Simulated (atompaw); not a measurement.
# Pseudopotential generation for Ge: PAW (atompaw), PBE

Do these settings give a usable potential? It is generated, then checked for scattering, ghosts and hardness.

Program: atompaw 4.2.0.5. Reference atom: PBE, scalar-relativistic, spherical and spin-unpolarised. All values are calculated.

## Step 1: Settings

The settings as typed:

```
element                 : germanium (Ge, Z = 32)
type                    : PAW
frozen core             : [Ne] 3s2
valence charge          : 20
reference configuration : 3p6 3d10 4s2 4p2
partial waves           : 4s (bound): rc 1.50 bohr; 4s channel at -0.5 Ry: rc 1.50 bohr; 3p (bound): rc 0.85 bohr; 4p (bound): rc 1.05 bohr; 3d (bound): rc 1.50 bohr; 3d channel at -1.75 Ry: rc 1.50 bohr
local potential         : vpsmatchnc scheme with l = 3 at 0 Ry, radius 1.50 bohr
core correction         : smooth core density matched at 1.15 bohr
augmentation charge     : sinc compensation charge, radius 1.25 bohr; PAW radius 1.50 bohr; waves and projectors: custom polynom gramschmidtortho
```

## Step 2: Generating the potential

The input, Ge.input:

```
Ge 32
GGA-PBE scalarrelativistic loggrid 1500 logderivrange -10 5 376
4 4 3 0 0 0
4 1 2
0 0 0
c
c
c
v
c
v
v
v
2
1.50 1.25 1.50 1.15
y
-0.5
n
n
y
-1.75
n
custom polynom gramschmidtortho sinc
3 0 vpsmatchnc
1.50
1.50
0.85
1.05
1.50
1.50
PWSCFOUT
UPFDX 0.0125d0 UPFXMIN -7.d0 UPFZMESH 32.d0
END
```

On the command line:

```bash
atompaw < Ge.input > Ge.log
```

What the program wrote to the file Ge (summary file):

```text
 Completed calculations for Ge (AE)

 Exchange-correlation type: GGA, Perdew-Burke-Ernzerhof

 Radial integration grid is logarithmic 
 r0 =   2.6318935E-04 h =   8.4220592E-03   n =      1500 rmax =   8.0000000E+01

 Scalar relativistic calculation

 AEatom converged in  45 iterations
   nz     =  32.00
   delta  =       7.277161773879E-17

 All Electron Orbital energies:         
  n  l      occupancy      energy
  1  0      2.0000000E+00 -8.0563144E+02
  2  0      2.0000000E+00 -1.0082498E+02
  3  0      2.0000000E+00 -1.2383854E+01
  4  0      2.0000000E+00 -8.6224754E-01
  2  1      6.0000000E+00 -8.8103621E+01
  3  1      6.0000000E+00 -8.4979466E+00
  4  1      2.0000000E+00 -2.8630833E-01
  3  2      1.0000000E+01 -2.1543072E+00

 Total energy
   Total                    :    -4197.66637632372294

 ---
 Completed calculations for Ge (SC)

 Exchange-correlation type: GGA, Perdew-Burke-Ernzerhof

 Radial integration grid is logarithmic 
 r0 =   2.6318935E-04 h =   8.4220592E-03   n =      1500 rmax =   8.0000000E+01

 Scalar relativistic calculation

 SCatom converged in   3 iterations
   nz     =  32.00
   delta  =       3.110839493839E-17

 Valence Electron Orbital energies:         
  n  l      occupancy      energy
   4  0      2.0000000E+00 -8.6224754E-01
   3  1      6.0000000E+00 -8.4979466E+00
   4  1      2.0000000E+00 -2.8630833E-01
   3  2      1.0000000E+01 -2.1543072E+00

 Total energy
   Total                    :    -4197.66637631914182
   Valence                  :     -574.19006655976943

 PAW parameters: 
       lmax =            2
         rc =    1.5017674921216764     
        irc =         1028
   rc_shape =    1.2582798537634241     
    rc_vloc =    1.5017674921216764     
    rc_core =    1.1566253930665653     
   Vloc: VPS match (norm-conservation) with l= 3;e=   0.0000E+00
   Projector type: polynomial pseudization + Gram-Schmidt ortho.
   Sinc^2 compensation charge shape zeroed at   1.2583E+00

 Number of basis functions     6
 No.   n  nodes  l      Energy         Cp coeff         Occ
  1    4    3    0   -0.8622475E+00  0.1000000E+01  0.2000000E+01
  2  999    4    0   -0.5000000E+00  0.1436997E-02  0.0000000E+00
  3    3    1    1   -0.8497947E+01  0.1000000E+01  0.6000000E+01
  4    4    2    1   -0.2863083E+00 -0.1023672E+01  0.2000000E+01
  5    3    0    2   -0.2154307E+01  0.1000000E+01  0.1000000E+02
  6  999    1    2   -0.1750000E+01  0.7541959E-02  0.0000000E+00

 Eigenvalues of overlap operator (in the basis of projectors):
    1        5.35485588E-01
    2        1.07162179E+00
    3        1.06176050E+01
    4        1.63545597E+01
    5        3.76742788E+01
    6        1.54970401E+03

 Orbital leakage outside PAW augmentation regions
   orb  is_core?  %out_of_sphere
   1 0    T           0.00
   2 0    T           0.00
   3 0    T           0.31
   4 0    F          77.87
   2 1    T           0.00
   3 1    F           0.74
   4 1    F          91.12
   3 2    F           4.85

 Summary of PAW energies
   Total valence energy     :   -574.19007100168938
   Smooth energy            :     76.96195539332876
   One center               :   -651.15202639501808
   Smooth kinetic           :    104.61484356211584
   Vloc energy              :    -39.18530959456862
   Smooth exch-corr         :    -19.25960950388441
   One-center xc            :   -139.73411243914097
```

Wall time 5.3 s (1 thread of Intel Xeon 6975P-C, shared host).

Partial waves on a coarse radial grid (AE all-electron, PS pseudo):

```
r (bohr)    4s AE    4s PS    3p AE   3p PS
   0.058  -0.0116  -0.0177  -0.4893  0.0363
   0.115   0.1904  -0.0337  -0.7137  0.1386
   0.173   0.1871  -0.0473  -0.4635  0.2983
   0.231   0.0524  -0.0569   0.0025  0.4954
   0.288  -0.1075  -0.0613   0.4695  0.7037
   0.346  -0.2398  -0.0598   0.8553  0.9073
   0.404  -0.3201  -0.0516   1.1222  1.0812
   0.462  -0.3473  -0.0362   1.2765  1.2093
   0.519  -0.3304  -0.0138   1.3388  1.2818
   0.577  -0.2800   0.0162   1.3349  1.3002
   0.635  -0.2071   0.0530   1.2847  1.2693
   0.692  -0.1221   0.0954   1.2070  1.2024
   0.750  -0.0291   0.1438   1.1118  1.1111
   0.808   0.0653   0.1967   1.0096  1.0096
   0.865   0.1559   0.2516   0.9084  0.9084
   0.923   0.2433   0.3092   0.8088  0.8088
   0.981   0.3244   0.3673   0.7150  0.7150
   1.038   0.3971   0.4233   0.6298  0.6298
   1.096   0.4633   0.4780   0.5510  0.5510
   1.154   0.5219   0.5292   0.4801  0.4801
   1.212   0.5727   0.5759   0.4169  0.4169
   1.269   0.6157   0.6169   0.3619  0.3619
   1.327   0.6525   0.6528   0.3126  0.3126
   1.385   0.6829   0.6830   0.2695  0.2695
   1.442   0.7070   0.7070   0.2325  0.2325
   1.500   0.7262   0.7262   0.1998  0.1998
```

## Step 3: Logarithmic derivatives

Taken from the files of the generation run. The phase is arctan(r·u′/u) with u = r·R, unwrapped, with energies in Ry. A pole is an energy at which the radial function vanishes at the test radius. The pseudo phase is shifted by a multiple of π to meet the all-electron one at the reference energy. Levels narrower than the energy grid can be missing from the poles. The last column is the largest difference on the grid between −1 and +1 Ry.

| channel | radius (bohr) | reference (Ry) | poles AE | poles PS | window around the reference with phases within 0.05 rad (Ry) | largest difference near zero (rad) |
| --- | --- | --- | --- | --- | --- | --- |
| s | 1.50 | -0.86 | none | none | the whole range | 0.000 |
| p | 1.50 | -0.29 | -8.29 | -8.29 | the whole range | 0.000 |
| d | 1.50 | -2.15 | -1.65 | -1.65 | below 3.9 | 0.001 |

Phases (rad) along the scan:

```
E (Ry)    d AE    d PS    p AE    p PS
-10.00   1.358   1.358   1.284   1.284
 -9.52   1.352   1.353   1.238   1.238
 -9.04   1.346   1.346   1.086   1.087
 -8.56   1.339   1.339  -1.133  -1.133
 -8.08   1.331   1.332  -1.654  -1.654
 -7.60   1.323   1.323  -1.731  -1.731
 -7.12   1.313   1.314  -1.766  -1.766
 -6.64   1.302   1.302  -1.790  -1.790
 -6.16   1.289   1.289  -1.809  -1.809
 -5.68   1.273   1.274  -1.826  -1.826
 -5.20   1.254   1.254  -1.844  -1.844
 -4.72   1.228   1.229  -1.862  -1.861
 -4.24   1.192   1.193  -1.881  -1.881
 -3.76   1.136   1.136  -1.902  -1.902
 -3.28   1.028   1.028  -1.926  -1.926
 -2.80   0.710   0.710  -1.954  -1.954
 -2.32  -0.713  -0.713  -1.987  -1.987
 -1.84  -1.474  -1.474  -2.027  -2.027
 -1.36  -1.657  -1.657  -2.077  -2.077
 -0.88  -1.743  -1.743  -2.140  -2.140
 -0.40  -1.800  -1.800  -2.223  -2.223
  0.08  -1.847  -1.846  -2.334  -2.334
  0.56  -1.891  -1.890  -2.490  -2.489
  1.04  -1.937  -1.935  -2.708  -2.707
  1.52  -1.989  -1.986  -3.001  -3.000
  2.00  -2.051  -2.046  -3.345  -3.344
  2.48  -2.129  -2.121  -3.671  -3.669
  2.96  -2.233  -2.218  -3.928  -3.925
  3.44  -2.377  -2.349  -4.112  -4.110
  3.92  -2.583  -2.531  -4.244  -4.242
  4.40  -2.873  -2.785  -4.340  -4.338
  4.88  -3.238  -3.111  -4.413  -4.410
```

## Step 4: Cutoff and ghost test in a Bessel basis

This step uses the generator's waves and projectors in a separate script. Basis: spherical Bessel functions vanishing at 20 bohr, q² up to the cutoff; potential fixed at the reference.

All-electron valence levels (Ry): 4s -0.8622, 3p -8.4979, 4p -0.2863, 3d -2.1543. The lowest levels of each channel (Ry) by cutoff; the last column sums, over occupied levels, occupation times the distance from the level at 400 Ry. A positive value at high cutoff is not a bound level.

```
cutoff (Ry)      s #1     s #2     p #1     p #2     d #1    f #1  Σ f·Δε (mRy)
          8   -3.4159  -0.4199  -0.8746  -0.0021   0.0519  0.1080       69255.5
         21  -12.6946  -0.8594  -1.6738  -0.0378  -1.4870  0.1080       48120.4
         45  -13.9892  -0.8621  -7.4355  -0.2755  -2.1515  0.1080        6424.5
         80  -14.0701  -0.8622  -8.4758  -0.2860  -2.1541  0.1080         135.5
        140  -14.0777  -0.8622  -8.4959  -0.2863  -2.1543  0.1080          12.7
        160  -14.0778  -0.8622  -8.4971  -0.2863  -2.1543  0.1080           5.2
        200  -14.0778  -0.8622  -8.4978  -0.2863  -2.1543  0.1080           0.8
        260  -14.0778  -0.8622  -8.4978  -0.2863  -2.1543  0.1080           0.5
        400  -14.0778  -0.8622  -8.4979  -0.2863  -2.1543  0.1080           0.0
```

The sum stays within 10 mRy from 160 Ry and within 1 mRy from 200 Ry. The sum leaves out empty levels, which can need more. Ghost test: ghost state, bound below the all-electron valence or empty levels of the same l: s at -191.5 eV.

## Step 5: Results

```
                                                quantity                             value
               cutoffs for 10 and 1 mRy, occupied levels                 160 Ry and 200 Ry
                                            bound ghosts                   s at -191.54 eV
largest phase difference near zero energy, channels read                         0.001 rad
         lowest eigenvalue of the overlap (Bessel basis)                         0.426 (s)
        share of valence orbitals outside the PAW sphere  4s 78 %, 3p 1 %, 4p 91 %, 3d 5 %
                                                UPF file                           written
```

**Reading.** It has a bound ghost (s), a state that the atom doesn't have, and that rules the file out. It counts as very hard, with 160 Ry needed at the looser tolerance. The slowest occupied level is 3p: taken alone it needs 160 Ry to come within 1 mRy, against 70 Ry for 3d. Near zero energy the phases of the channels with partial waves agree within 0.001 rad. These are tests on the free atom; a crystal test is still owed.
